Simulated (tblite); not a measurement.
**CH6AsCu (Cu(AsH3)Me): GFN1-xTB (ALPB chcl3)**

What is the adiabatic electron affinity of CH6AsCu (Cu(AsH3)Me) at GFN1-xTB (ALPB chcl3)? 

Program for the calculation: tblite 0.8.0.

7 further runs of the same task are left out: 7 set aside as unsound or not needed.

### 1 The structure to begin with

The species is CH6AsCu (9 atoms), meant as a singlet with charge 0. As SMILES, `[CH3][Cu]<-[AsH3]`. Geometry: a GFN2-xTB relaxation, a rough one for these elements and not checked as a minimum. The run starts from this shape.

Bond lengths: Cu1–As2 2.361 Å, Cu1–C6 1.977 Å, As2–H3 1.483 Å, As2–H4 1.483 Å, As2–H5 1.483 Å, C6–H7 1.094 Å, C6–H8 1.094 Å, C6–H9 1.094 Å. Some angles: As2–Cu1–C6 178.8°, Cu1–As2–H3 122.5°, Cu1–As2–H4 125.5°, Cu1–As2–H5 122.0°, Cu1–C6–H7 113.7°, Cu1–C6–H8 113.7°, Cu1–C6–H9 113.5°, H3–As2–H4 92.7°, H3–As2–H5 92.6°, H4–As2–H5 92.7°.

### 2 A geometry optimisation at GFN1-xTB (ALPB chcl3)

The input, job.py:

```python
import json
import numpy as np
from ase import Atoms
from ase.units import Bohr
from tblite.ase import TBLite
from ase.units import Hartree
from ase.units import Debye
from ase.optimize import BFGS

atoms = Atoms(["Cu", "As", "H", "H", "H", "C", "H", "H", "H"], positions=Bohr * np.array([
    [-0.027193, -0.049568, -0.560474],
    [-0.042500, -0.090083, 3.900792],
    [2.309415, -0.271705, 5.412610],
    [-1.375362, -1.961744, 5.504904],
    [-0.992881, 2.074674, 5.403880],
    [0.022979, 0.056030, -4.294346],
    [-1.857922, 0.083488, -5.150146],
    [0.980466, -1.559289, -5.157459],
    [0.983017, 1.718215, -5.059742],
]))
start = atoms.get_positions()

atoms.calc = TBLite(method="GFN1-xTB", charge=0, solvation=("alpb", "chcl3"), verbosity=0)
opt = BFGS(atoms, trajectory="opt.traj", logfile="-")
done = opt.run(fmax=0.02, steps=200)
print("converged:", done, "after", opt.nsteps, "steps")
print(f"Potential energy: {atoms.get_potential_energy() / Hartree:.6f} Eh")
print(f"Dipole: {np.linalg.norm(atoms.get_dipole_moment()) / Debye:.4f} D")
print("Charges:", np.round(atoms.get_charges(), 4))
print("Final positions (angstrom):")
for a in atoms:
    print(f"{a.symbol:<2} {a.x:12.6f} {a.y:12.6f} {a.z:12.6f}")
print(f"largest displacement {np.linalg.norm(atoms.positions - start, axis=1).max():.4f} angstrom")
json.dump(dict(energy=atoms.get_potential_energy(), forces=atoms.get_forces().tolist(), dipole=atoms.get_dipole_moment().tolist(), charges=atoms.get_charges().tolist(),
               symbols=atoms.get_chemical_symbols(), start=start.tolist(), final=atoms.positions.tolist(), success=bool(done)), open("results.json", "w"))
```

Started as:

```bash
$ python job.py
```

Log:

```text
Step     Time          Energy          fmax
BFGS:    0 hh:mm:ss     -331.840055        0.779308
BFGS:    1 hh:mm:ss     -331.858341        0.512307
BFGS:    2 hh:mm:ss     -331.871985        0.252102
BFGS:    3 hh:mm:ss     -331.873714        0.164832
BFGS:    4 hh:mm:ss     -331.875974        0.063767
BFGS:    5 hh:mm:ss     -331.876294        0.058477
BFGS:    6 hh:mm:ss     -331.877183        0.040259
BFGS:    7 hh:mm:ss     -331.877337        0.042250
BFGS:    8 hh:mm:ss     -331.877615        0.053831
BFGS:    9 hh:mm:ss     -331.877925        0.077009
BFGS:   10 hh:mm:ss     -331.878264        0.072430
BFGS:   11 hh:mm:ss     -331.878446        0.041808
BFGS:   12 hh:mm:ss     -331.878547        0.025647
BFGS:   13 hh:mm:ss     -331.878630        0.023714
BFGS:   14 hh:mm:ss     -331.878693        0.018241
converged: True after 14 steps
Potential energy: -12.196317 Eh
Dipole: 7.1878 D
Charges: [-0.0465  0.1106  0.0623  0.0628  0.0622 -0.3086  0.0191  0.0191  0.0192]
Final positions (angstrom):
Cu    -0.015981    -0.029321    -0.242945
As    -0.017286    -0.039223     2.080791
H      1.226544    -0.144986     2.832380
H     -0.730666    -1.041613     2.861512
H     -0.528601     1.101397     2.829649
C      0.011512     0.028089    -2.258892
H     -0.985114     0.042924    -2.715722
H      0.519366    -0.827159    -2.720175
H      0.520237     0.909902    -2.666588
largest displacement 0.0538 angstrom
```

Wall time 0.93 s (1 thread of Intel Xeon Platinum 8259CL at 2.50GHz (Skylake/Cascade Lake), shared host).

Steps, from the record of the run:

```csv
step,energy from the first frame kept (eV),largest force (eV/Å)
0,0.0000,0.7793
1,-0.0183,0.5123
2,-0.0319,0.2521
3,-0.0337,0.1648
4,-0.0359,0.0638
5,-0.0362,0.0585
6,-0.0371,0.0403
7,-0.0373,0.0423
8,-0.0376,0.0538
9,-0.0379,0.0770
10,-0.0382,0.0724
11,-0.0384,0.0418
12,-0.0385,0.0256
13,-0.0386,0.0237
14,-0.0386,0.0182
```

After the run. Bond lengths: Cu1–As2 2.324 Å, Cu1–C6 2.017 Å, As2–H3 1.457 Å, As2–H4 1.457 Å, As2–H5 1.457 Å, C6–H7 1.096 Å, C6–H8 1.096 Å, C6–H9 1.097 Å. Some angles: As2–Cu1–C6 178.4°, Cu1–As2–H3 121.0°, Cu1–As2–H4 122.6°, Cu1–As2–H5 120.7°, Cu1–C6–H7 113.9°, Cu1–C6–H8 113.9°, Cu1–C6–H9 113.6°, H3–As2–H4 95.3°, H3–As2–H5 95.2°, H4–As2–H5 95.2°.

### 3 The doublet anion at the same level

The input, job.py:

```python
import json
import numpy as np
from ase import Atoms
from ase.units import Bohr
from tblite.ase import TBLite
from ase.units import Hartree
from ase.units import Debye
from ase.optimize import BFGS

system = Atoms(["Cu", "As", "H", "H", "H", "C", "H", "H", "H"], positions=Bohr * np.array([
    [-0.027193, -0.049568, -0.560474],
    [-0.042500, -0.090083, 3.900792],
    [2.309415, -0.271705, 5.412610],
    [-1.375362, -1.961744, 5.504904],
    [-0.992881, 2.074674, 5.403880],
    [0.022979, 0.056030, -4.294346],
    [-1.857922, 0.083488, -5.150146],
    [0.980466, -1.559289, -5.157459],
    [0.983017, 1.718215, -5.059742],
]))
start = system.get_positions()

system.calc = TBLite(
    method="GFN1-xTB",
    charge=-1,
    multiplicity=2,
    solvation=("alpb", "chcl3"),
    verbosity=0,
)
opt = BFGS(system, trajectory="opt.traj", logfile="-")
done = opt.run(fmax=0.02, steps=200)
print("converged:", done, "after", opt.nsteps, "steps")
print(f"Energy: {system.get_potential_energy() / Hartree:.6f} Eh")
print(f"Dipole: {np.linalg.norm(system.get_dipole_moment()) / Debye:.4f} D")
print("Charges:", np.round(system.get_charges(), 4))
print("Final positions (angstrom):")
for a in system:
    print(f"{a.symbol:<2} {a.x:12.6f} {a.y:12.6f} {a.z:12.6f}")
print(f"largest displacement {np.linalg.norm(system.positions - start, axis=1).max():.4f} angstrom")
json.dump(dict(energy=system.get_potential_energy(), forces=system.get_forces().tolist(), dipole=system.get_dipole_moment().tolist(), charges=system.get_charges().tolist(),
               symbols=system.get_chemical_symbols(), start=start.tolist(), final=system.positions.tolist(), success=bool(done)), open("results.json", "w"))
```

Started as:

```bash
$ python job.py
```

Log:

```text
Step     Time          Energy          fmax
BFGS:    0 hh:mm:ss     -337.524699        2.481273
BFGS:    1 hh:mm:ss     -337.664938        1.325763
BFGS:    2 hh:mm:ss     -337.728548        0.598190
BFGS:    3 hh:mm:ss     -337.738247        0.640261
BFGS:    4 hh:mm:ss     -337.794775        0.425689
BFGS:    5 hh:mm:ss     -337.809575        0.592252
BFGS:    6 hh:mm:ss     -337.818741        0.342875
BFGS:    7 hh:mm:ss     -337.831182        0.195279
BFGS:    8 hh:mm:ss     -337.836045        0.260844
BFGS:    9 hh:mm:ss     -337.841423        0.298305
BFGS:   10 hh:mm:ss     -337.853239        0.419923
BFGS:   11 hh:mm:ss     -337.876252        0.592522
BFGS:   12 hh:mm:ss     -337.906120        1.030436
BFGS:   13 hh:mm:ss     -337.950766        1.118221
BFGS:   14 hh:mm:ss     -338.067732        1.035841
BFGS:   15 hh:mm:ss     -338.112474        0.757018
BFGS:   16 hh:mm:ss     -338.153710        0.391993
BFGS:   17 hh:mm:ss     -338.161753        0.323644
BFGS:   18 hh:mm:ss     -338.176152        0.288833
BFGS:   19 hh:mm:ss     -338.181000        0.281103
BFGS:   20 hh:mm:ss     -338.186918        0.181425
BFGS:   21 hh:mm:ss     -338.190410        0.155111
BFGS:   22 hh:mm:ss     -338.193338        0.208871
BFGS:   23 hh:mm:ss     -338.198308        0.231375
BFGS:   24 hh:mm:ss     -338.202377        0.187135
BFGS:   25 hh:mm:ss     -338.205434        0.170648
BFGS:   26 hh:mm:ss     -338.208211        0.142387
BFGS:   27 hh:mm:ss     -338.210622        0.140971
BFGS:   28 hh:mm:ss     -338.212437        0.117744
BFGS:   29 hh:mm:ss     -338.213556        0.091347
BFGS:   30 hh:mm:ss     -338.214359        0.094119
BFGS:   31 hh:mm:ss     -338.215638        0.112585
BFGS:   32 hh:mm:ss     -338.218198        0.180749
BFGS:   33 hh:mm:ss     -338.222661        0.240268
BFGS:   34 hh:mm:ss     -338.228434        0.237977
BFGS:   35 hh:mm:ss     -338.232790        0.161292
BFGS:   36 hh:mm:ss     -338.235322        0.171715
BFGS:   37 hh:mm:ss     -338.237175        0.185188
BFGS:   38 hh:mm:ss     -338.240652        0.205537
BFGS:   39 hh:mm:ss     -338.246511        0.266486
BFGS:   40 hh:mm:ss     -338.252063        0.196565
BFGS:   41 hh:mm:ss     -338.254414        0.098887
BFGS:   42 hh:mm:ss     -338.255668        0.061244
BFGS:   43 hh:mm:ss     -338.255934        0.094838
BFGS:   44 hh:mm:ss     -338.256326        0.069003
BFGS:   45 hh:mm:ss     -338.256996        0.077452
BFGS:   46 hh:mm:ss     -338.257386        0.088208
BFGS:   47 hh:mm:ss     -338.257779        0.064911
BFGS:   48 hh:mm:ss     -338.258040        0.033224
BFGS:   49 hh:mm:ss     -338.258184        0.029240
BFGS:   50 hh:mm:ss     -338.258242        0.025142
BFGS:   51 hh:mm:ss     -338.258282        0.016639
converged: True after 51 steps
Energy: -12.430763 Eh
Dipole: 2.9595 D
Charges: [-0.4514  0.0767 -0.0585 -0.1366 -0.0584 -0.3146 -0.0173 -0.0174 -0.0225]
Final positions (angstrom):
Cu     0.566496     0.788397    -0.216540
As    -0.116639    -0.165687     1.856737
H      1.129361    -0.290925     2.669366
H     -0.823434    -1.158664     2.969293
H     -0.622708     0.967919     2.685058
C      0.054819     0.084892    -2.197594
H     -1.031424    -0.025464    -2.319727
H      0.468584    -0.911017    -2.407989
H      0.374955     0.710558    -3.038593
largest displacement 1.0037 angstrom
```

Wall time 1.3 s (1 thread of Intel Xeon Platinum 8259CL at 2.50GHz (Skylake/Cascade Lake), shared host).

The path in brief:

```csv
step,energy from the first frame kept (eV),largest force (eV/Å)
0,0.0000,2.4813
3,-0.2135,0.6403
6,-0.2940,0.3429
9,-0.3167,0.2983
12,-0.3814,1.0304
15,-0.5878,0.7570
18,-0.6515,0.2888
21,-0.6657,0.1551
24,-0.6777,0.1871
27,-0.6859,0.1410
30,-0.6897,0.0941
33,-0.6980,0.2403
36,-0.7106,0.1717
39,-0.7218,0.2665
42,-0.7310,0.0612
45,-0.7323,0.0774
48,-0.7333,0.0332
51,-0.7336,0.0166
```

After the run. Bond lengths: Cu1–As2 2.382 Å, Cu1–C6 2.164 Å, As2–H3 1.493 Å, As2–H4 1.650 Å, As2–H5 1.492 Å, C6–H7 1.099 Å, C6–H8 1.099 Å, C6–H9 1.096 Å. Some angles: As2–Cu1–C6 126.8°, Cu1–As2–H3 105.5°, Cu1–As2–H4 161.9°, Cu1–As2–H5 106.0°, Cu1–C6–H7 111.6°, Cu1–C6–H8 112.4°, Cu1–C6–H9 116.6°, H3–As2–H4 86.6°, H3–As2–H5 92.6°, H4–As2–H5 86.4°.

### 4 Outcome

Level: GFN1-xTB (ALPB chcl3).

```
                                                              quantity         value
                              singlet CH6AsCu: total energy at the end  -12.19632 Eh
                                        singlet CH6AsCu: dipole moment        7.19 D
                                doublet anion: total energy at the end  -12.43076 Eh
adiabatic electron affinity (to the doublet anion, no zero-point term)      6.380 eV
```

What this shows: No empirical shift is applied, and without it xTB methods put this difference several eV too high. The adiabatic electron affinity (to the doublet anion, no zero-point term) is 6.38 eV (147 kcal/mol). The optimisation (singlet CH6AsCu) took 14 steps and changed the energy by -0.039 eV. Mulliken charges (singlet CH6AsCu) run from -0.31 on C6 to +0.11 on As2. The optimisation (doublet anion) took 51 steps and changed the energy by -0.734 eV. Mulliken charges (doublet anion) run from -0.45 on Cu1 to +0.08 on As2.
